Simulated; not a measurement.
**CH6NOSbSi: energies of removing a hydrogen, by script**

Aim: energies of removing a hydrogen, for CH6NOSbSi, run from a script.

All numbers are computed with an electronic-structure code, driven from Python. Level of theory: PBE0+D3(BJ)/def2-TZVP.

## 1. The system

Bond lengths: Si1–O2 1.677 Å, O2–C3 1.371 Å, C3–N4 1.384 Å, N4–Sb5 2.113 Å, Si1–H6 1.465 Å, Si1–H7 1.489 Å, Si1–H8 1.525 Å, C3–H9 1.103 Å, Sb5–H10 1.733 Å, Sb5–H11 1.797 Å. Angles: Si1–O2–C3 121.0°, O2–Si1–H6 112.8°, O2–Si1–H7 111.2°, O2–Si1–H8 109.3°, H6–Si1–H7 109.0°, H6–Si1–H8 108.0°, H7–Si1–H8 106.3°, O2–C3–N4 122.2°, O2–C3–H9 122.7°, N4–C3–H9 114.9°, C3–N4–Sb5 118.9°, N4–Sb5–H10 93.3°, N4–Sb5–H11 92.5°, H10–Sb5–H11 92.6°.

The script holds or builds the structure itself.

## 2. Script

The input, bde_ch6nosbsi.py:

```python
"""Cost of removing each kind of hydrogen from CH6NOSbSi, fragments frozen."""

import dft as az


def energy_of(molecule, charge=0, unpaired=0):
    calc = molecule.calculation().basis(gaussian="def2-TZVP").functional("PBE0", dispersion="d3bj")
    if charge:
        calc = calc.charge(charge)
    if unpaired:
        calc = calc.spin("collinear", total=unpaired)
    report = calc.run(threads=1, backend="cpu").report
    if report["published_state_doubts"]:
        print("  doubts:", report["published_state_doubts"])
    return report["free_energy_ev"]

GEOMETRY = """
Si   -1.71880    0.70140    0.20800
O    -0.22550   -0.03530    0.01310
C     0.92510    0.70740   -0.06120
N     2.17390    0.12350   -0.18660
Sb    2.30550   -1.97960   -0.34030
H    -2.82700   -0.25670    0.22920
H    -1.75750    1.51670    1.45390
H    -1.95700    1.67080   -0.94490
H     0.93590    1.80370    0.06010
H     0.99910   -2.07990   -1.47480
H     1.21170   -2.22900    1.06410
"""

def without(molecule, index):
    rest = az.Crystal.molecule()
    for i, site in enumerate(molecule.cartesian_sites):
        if i != index:
            rest = rest.atom(site.symbol, site.position_ang)
    return rest

geometry = az.Crystal.molecule()
for line in GEOMETRY.strip().splitlines():
    symbol, *xyz = line.split()
    geometry = geometry.atom(symbol, [float(v) for v in xyz])

whole = energy_of(geometry, 0)
hydrogen = energy_of(az.Crystal.molecule().atom("H", (0, 0, 0)), 0, 1)
print(f"E(molecule) = {whole:.5f} eV, E(H) = {hydrogen:.5f} eV")
for index in [7, 8, 10]:
    radical = energy_of(without(geometry, index), 0, 1)
    print(f"H{index}: homolysis {96.485332 * (radical + hydrogen - whole):.1f} kJ/mol")
```

## 3. The run

The run is started by

```bash
$ python bde_ch6nosbsi.py
```

The log of the run:

```text
E(molecule) = -19080.12870 eV, E(H) = -13.63389 eV
H7: homolysis 386.7 kJ/mol
H8: homolysis 448.0 kJ/mol
H10: homolysis 267.2 kJ/mol
```

Wall time 90 s (1 thread of Arm Neoverse V2, shared host); peak memory 0.73 GiB.

## 4. What the script built

Run 5 starts from these 10 atoms:

```xyz
10

Si   -1.719    0.701    0.208
O    -0.226   -0.035    0.013
C     0.925    0.707   -0.061
N     2.174    0.123   -0.187
Sb    2.305   -1.980   -0.340
H    -2.827   -0.257    0.229
H    -1.758    1.517    1.454
H    -1.957    1.671   -0.945
H     0.936    1.804    0.060
H     0.999   -2.080   -1.475
```

## 5. The engine's runs

One row for each of the 5 runs:

```tsv
run	system	unpaired or total moment	energy (eV)	<S²>	SCF cycles	CPU time (s)
1	CH6NOSbSi	not set	-19080.1287	0.00	20	11
2	H	1	-13.6339	0.75	8	0.04
3	CH5NOSbSi	1	-19062.4870	0.75	24	25
4	CH5NOSbSi	1	-19061.8512	0.76	28	27
5	CH5NOSbSi	1	-19063.7260	0.76	26	26
```

Totals carry meaning only in balanced differences at one level of theory.

## 6. Outcome

```
                                              quantity                               value
weakest bond to hydrogen among those tried (homolysis)  H10 (counted from 0), 267.2 kJ/mol
                                         runs compared                                   5
```

In words: The fragments aren't relaxed and zero-point energy is left out, so these aren't bond dissociation enthalpies. All 5 runs converged (8 to 28 cycles). Notes:
- The geometry is a force-field or estimated start, not a minimum of this method, and the basis set is short of its limit. All parts are taken at fixed geometry, without zero-point energy.
- def2 sets replace the cores of elements past krypton by effective core potentials.
- The spin-orbit lowering of heavy atoms is left out.
